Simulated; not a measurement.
Predict the output of the script below (unnamed code's Python interface).

Script `ch3bclf.py`:
```python
import logging
import sys

import dft as az

logging.basicConfig(stream=sys.stdout, format="%(levelname)s:%(name)s:%(message)s")
logger = logging.getLogger("ch3bclf")
logger.setLevel(logging.INFO)

BASIS_SET = "def2-TZVP"
XC = "HF"


def energy(molecule, charge=0, unpaired=0):
    calc = (
        molecule.calculation()
        .basis(gaussian=BASIS_SET)
        .functional(XC)
    )
    if charge:
        calc = calc.charge(charge)
    if unpaired:
        calc = calc.spin("collinear", total=unpaired)
    report = calc.run(threads=1).report
    if report["published_state_doubts"]:
        print("  doubts:", report["published_state_doubts"])
    return report["free_energy_ev"]

GEOMETRY = """
B    -0.22410    0.85010    0.10330
C     0.28280   -0.57780   -0.11590
F     1.01260   -0.93600    0.96720
Cl   -0.99810   -1.69720   -0.29950
H     0.00680    1.74150   -0.69440
H    -0.96280    1.15810    1.01680
H     0.94410   -0.60680   -1.02330
"""

def without(molecule, index):
    rest = az.Crystal.molecule()
    for i, site in enumerate(molecule.cartesian_sites):
        if i != index:
            rest = rest.atom(site.symbol, site.position_ang)
    return rest


def main() -> None:
    ch3bclf = az.Crystal.molecule()
    for line in GEOMETRY.strip().splitlines():
        symbol, *xyz = line.split()
        ch3bclf = ch3bclf.atom(symbol, [float(v) for v in xyz])

    whole = energy(ch3bclf, 0)
    hydrogen = energy(az.Crystal.molecule().atom("H", (0, 0, 0)), 0, 1)
    logger.info(f"E(molecule) = {whole:.5f} eV, E(H) = {hydrogen:.5f} eV")
    for index in [5, 6]:
        radical = energy(without(ch3bclf, index), 0, 1)
        logger.info(f"H{index}: homolysis {96.485332 * (radical + hydrogen - whole):.1f} kJ/mol")
        anion = energy(without(ch3bclf, index), -1)
        logger.info(f"H{index}: loss of a proton {96.485332 * (anion - whole):.1f} kJ/mol")


if __name__ == "__main__":
    main()
```

Running `python ch3bclf.py` prints:
```text
INFO:ch3bclf:E(molecule) = -16960.09210 eV, E(H) = -13.60052 eV
INFO:ch3bclf:H5: homolysis 368.3 kJ/mol
INFO:ch3bclf:H5: loss of a proton 1778.2 kJ/mol
INFO:ch3bclf:H6: homolysis 335.2 kJ/mol
INFO:ch3bclf:H6: loss of a proton 1718.7 kJ/mol
```

Caveats:
- These settings explore the input space; basis and method may be short of convergence.
- The geometry is a force-field or estimated start, not a minimum of this method, and the basis set is short of its limit. All parts are taken at fixed geometry, without zero-point energy.
- Hartree-Fock leaves correlation out, so bond, atomisation and ionisation energies come out well too low.
- Anions want diffuse functions, which this basis lacks.
- Finished in 7.3 s on 1 thread of Intel(R) Xeon(R) 6975P-C (Granite Rapids), with other jobs on the host, peak memory 0.35 GiB.

(Lines on the test bed's own set-up are left out of the output.)
